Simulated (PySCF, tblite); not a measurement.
**C₆H₁₅BFP: geometry, infrared bands and NMR shifts**

Wanted: the infrared bands and NMR shifts of C₆H₁₅BFP (`CC(C)/C=C\[C@@H](F)[BH2-][PH3+]`), by calculation.

Programs: tblite 0.8.0 and PySCF 2.14.0, with density-fitted response routines of our own. Each step states its level of theory. These are calculated values for one molecule in the gas phase, unless marked as measured. Atoms are numbered from 0 throughout.

## Step 1: The molecule as given

24 atoms, charge 0, multiplicity 1; geometry from: force field or distance geometry start.

Bonds of the start (Å): C0–C1 1.46, C1–C2 1.53, C1–C3 1.43, C3–C4 1.34, C4–C5 1.47, C5–F6 1.38, C5–B7 1.63, B7–P8 1.88, C0–H9 1.09, C0–H10 1.13, C0–H11 1.15, C1–H12 1.13, C2–H13 1.11, C2–H14 1.13, C2–H15 1.09, C3–H16 1.10, C4–H17 1.11, C5–H18 1.10, B7–H19 1.18, B7–H20 1.18, P8–H21 1.43, P8–H22 1.39, P8–H23 1.41.

## Step 2: Relaxing the molecule with GFN2-xTB

What the job is given:

```
{"job": {"kind": "relax", "xc": "GFN2-xTB", "basis": "xTB"}, "charge": 0, "multiplicity": 1}
C     -1.733600     0.066200     1.099400
C     -1.941300     0.493800    -0.285200
C     -3.055600    -0.407800    -0.829100
C     -0.941800     0.535700    -1.308500
C      0.331200     0.128900    -1.217300
C      0.943600    -0.441800    -0.014800
F      0.873400    -1.818400     0.064000
B      2.543100    -0.196600    -0.248100
P      3.455200     0.208500     1.344200
H     -1.356100    -0.939000     1.310800
H     -1.318600     0.862600     1.780900
H     -2.799700    -0.008200     1.534400
H     -2.445700     1.505000    -0.242300
H     -4.003000    -0.208000    -0.286600
H     -3.159500    -0.099100    -1.907900
H     -2.735000    -1.442600    -0.718300
H     -1.222300     0.937100    -2.296400
H      0.957900     0.232700    -2.133000
H      0.765600     0.088800     0.936900
H      3.013300    -1.165600    -0.740700
H      2.643700     0.726900    -0.976200
H      3.411100     1.610200     1.605100
H      2.953300    -0.536300     2.407100
H      4.809000    -0.113000     1.129400
```

Run with:

```
> OMP_NUM_THREADS=1 python probes_run.py task.json out
```

The driver reads the jobs from task.json and runs them one after another.

Output:

```text
step      E/eV     max force
  0    -785.75367    3.898
  1    -786.30013    2.593
  2    -786.52902    1.759
  3    -786.73452    1.074
  4    -786.98993    0.892
  5    -787.05192    0.552
  6    -787.11755    0.442
  7    -787.15591    0.402
  8    -787.19585    0.457
  9    -787.22892    0.485
 10    -787.25921    0.509
 11    -787.28072    0.367
 12    -787.29626    0.277
 13    -787.30677    0.260
 14    -787.31391    0.198
 15    -787.32133    0.258
 16    -787.32906    0.253
 17    -787.33450    0.154
 18    -787.33763    0.099
 19    -787.33991    0.114
 20    -787.34261    0.182
 21    -787.34623    0.220
 22    -787.35017    0.172
 23    -787.35385    0.120
 24    -787.35766    0.140
 25    -787.36235    0.211
 26    -787.36779    0.253
 27    -787.37265    0.180
 28    -787.37601    0.102
 29    -787.37848    0.102
 30    -787.38110    0.131
 31    -787.38437    0.135
 32    -787.38803    0.135
 33    -787.39148    0.148
 34    -787.39435    0.126
 35    -787.39690    0.113
 36    -787.39964    0.102
 37    -787.40257    0.127
 38    -787.40519    0.119
 39    -787.40723    0.086
 40    -787.40891    0.108
 41    -787.41060    0.118
 42    -787.41239    0.108
 43    -787.41413    0.094
 44    -787.41582    0.102
 45    -787.41773    0.121
 46    -787.42011    0.124
 47    -787.42288    0.121
 48    -787.42579    0.136
 49    -787.42890    0.150
 50    -787.43278    0.167
 51    -787.43714    0.226
 52    -787.43891    0.192
 53    -787.44328    0.112
 54    -787.44566    0.104
 55    -787.44860    0.119
 56    -787.45184    0.171
 57    -787.45574    0.154
 58    -787.45868    0.115
 59    -787.46110    0.105
 60    -787.46375    0.138
 61    -787.46772    0.186
 62    -787.47390    0.215
 63    -787.48013    0.258
 64    -787.49070    0.246
 65    -787.49733    0.248
 66    -787.51048    0.251
 67    -787.51676    0.247
 68    -787.52529    0.166
 69    -787.53184    0.150
 70    -787.53661    0.176
 71    -787.54277    0.162
 72    -787.54765    0.168
 73    -787.55206    0.152
 74    -787.55576    0.095
 75    -787.55848    0.182
 76    -787.56131    0.146
 77    -787.56583    0.118
 78    -787.56872    0.127
 79    -787.57191    0.111
 80    -787.57484    0.124
 81    -787.57777    0.117
 82    -787.58026    0.099
 83    -787.58240    0.102
 84    -787.58429    0.089
 85    -787.58633    0.079
 86    -787.58849    0.097
 87    -787.59053    0.100
 88    -787.59233    0.085
 89    -787.59408    0.088
 90    -787.59617    0.099
 91    -787.59857    0.113
 92    -787.60106    0.127
 93    -787.60302    0.115
 94    -787.60459    0.102
 95    -787.60608    0.085
 96    -787.60837    0.116
 97    -787.61100    0.126
 98    -787.61324    0.083
 99    -787.61443    0.073
100    -787.61520    0.061
101    -787.61589    0.067
102    -787.61708    0.073
103    -787.61802    0.068
104    -787.61905    0.054
105    -787.61972    0.054
106    -787.62019    0.052
107    -787.62062    0.052
108    -787.62118    0.049
109    -787.62195    0.059
110    -787.62276    0.057
111    -787.62341    0.053
112    -787.62384    0.048
113    -787.62424    0.049
114    -787.62470    0.051
115    -787.62561    0.075
116    -787.62631    0.077
117    -787.62752    0.074
118    -787.62896    0.086
119    -787.63064    0.119
120    -787.63251    0.166
121    -787.63518    0.145
122    -787.63976    0.110
123    -787.64708    0.169
124    -787.65336    0.159
125    -787.64801    0.282
126    -787.66291    0.141
127    -787.66785    0.164
128    -787.67499    0.185
129    -787.68038    0.121
130    -787.68447    0.133
131    -787.68803    0.140
132    -787.69082    0.150
133    -787.69353    0.128
134    -787.69743    0.128
135    -787.70007    0.116
136    -787.70277    0.116
137    -787.70436    0.100
138    -787.70504    0.131
139    -787.70666    0.061
140    -787.70807    0.062
141    -787.70968    0.072
142    -787.71140    0.079
143    -787.71272    0.079
144    -787.71425    0.085
145    -787.71595    0.087
146    -787.71665    0.138
147    -787.71834    0.091
148    -787.71939    0.075
149    -787.72143    0.072
150    -787.72284    0.078
151    -787.72462    0.084
152    -787.72688    0.108
153    -787.72917    0.104
154    -787.73120    0.082
155    -787.73257    0.087
156    -787.73414    0.091
157    -787.73573    0.084
158    -787.73786    0.087
159    -787.74008    0.105
160    -787.74272    0.111
161    -787.74513    0.115
162    -787.74754    0.089
163    -787.74990    0.093
164    -787.75198    0.089
165    -787.75369    0.117
166    -787.75462    0.094
167    -787.75638    0.085
168    -787.75845    0.094
169    -787.76144    0.098
170    -787.76477    0.118
171    -787.76906    0.147
172    -787.77454    0.177
173    -787.78123    0.235
174    -787.78743    0.210
175    -787.79443    0.254
176    -787.80265    0.215
177    -787.81145    0.203
178    -787.82119    0.229
179    -787.82793    0.231
180    -787.82765    0.430
181    -787.83796    0.133
182    -787.84106    0.113
183    -787.84521    0.123
184    -787.85034    0.188
185    -787.85416    0.129
186    -787.85985    0.095
187    -787.86309    0.123
188    -787.86588    0.127
189    -787.86891    0.148
190    -787.87291    0.157
191    -787.87686    0.172
192    -787.88138    0.141
193    -787.88591    0.127
194    -787.89009    0.134
195    -787.89443    0.147
196    -787.89596    0.179
197    -787.89730    0.155
198    -787.89904    0.139
199    -787.90018    0.073
200    -787.90098    0.074
201    -787.90207    0.065
202    -787.90315    0.073
203    -787.90391    0.067
204    -787.90484    0.064
205    -787.90553    0.070
206    -787.90618    0.066
207    -787.90679    0.065
208    -787.90726    0.044
209    -787.90759    0.044
210    -787.90790    0.042
211    -787.90829    0.051
212    -787.90875    0.043
213    -787.90920    0.047
214    -787.90960    0.052
215    -787.90997    0.046
216    -787.91036    0.045
217    -787.91077    0.042
218    -787.91115    0.042
219    -787.91149    0.040
220    -787.91178    0.044
221    -787.91214    0.054
222    -787.91263    0.050
223    -787.91326    0.061
224    -787.91384    0.052
225    -787.91426    0.038
226    -787.91460    0.048
227    -787.91497    0.042
228    -787.91546    0.067
229    -787.91589    0.077
230    -787.91663    0.057
231    -787.91752    0.064
232    -787.91922    0.129
233    -787.92075    0.171
234    -787.92244    0.172
235    -787.92394    0.126
236    -787.92577    0.077
237    -787.92665    0.053
238    -787.92752    0.056
239    -787.92840    0.092
240    -787.92886    0.062
241    -787.92937    0.061
242    -787.92978    0.053
243    -787.93028    0.046
244    -787.93076    0.069
245    -787.93135    0.060
246    -787.93198    0.062
247    -787.93247    0.042
248    -787.93279    0.038
249    -787.93304    0.041
250    -787.93330    0.042
251    -787.93355    0.025
252    -787.93378    0.025
253    -787.93391    0.022
254    -787.93408    0.021
255    -787.93420    0.020
256    -787.93428    0.021
257    -787.93435    0.020
258    -787.93443    0.018
259    -787.93451    0.021
260    -787.93458    0.014
261    -787.93463    0.013
262    -787.93466    0.010
263    -787.93469    0.009
```

It took 4.5 s on 1 thread of Arm Neoverse N1, shared host; peak memory 0.19 GiB.

Relaxation path: (not every step is listed)

```csv
step,energy from step 0 (eV),largest force (eV/Å)
0,0.0000,3.8980
1,-0.5465,2.5934
2,-0.7753,1.7594
3,-0.9808,1.0739
4,-1.2363,0.8918
5,-1.2982,0.5519
6,-1.3639,0.4415
7,-1.4022,0.4017
8,-1.4422,0.4575
33,-1.6378,0.1480
58,-1.7050,0.1154
83,-1.8287,0.1016
108,-1.8675,0.0491
133,-1.9399,0.1276
158,-1.9842,0.0868
183,-2.0915,0.1232
208,-2.1536,0.0440
233,-2.1671,0.1710
258,-2.1808,0.0180
259,-2.1808,0.0211
260,-2.1809,0.0141
261,-2.1810,0.0135
262,-2.1810,0.0103
263,-2.1810,0.0095
```

Close pairs (by a distance rule), those that changed most:

```csv
bond,before (Å),after (Å),change (Å)
C1–C3,1.431,1.500,+0.069
C0–C1,1.464,1.530,+0.066
C0–H11,1.154,1.088,-0.066
C5–F6,1.381,1.435,+0.054
P8–H21,1.426,1.377,-0.050
B7–P8,1.879,1.926,+0.047
C2–H14,1.127,1.087,-0.040
C0–H10,1.127,1.088,-0.040
```

The final coordinates are the input of the step that follows.

(Continued in part 2 of 2.)
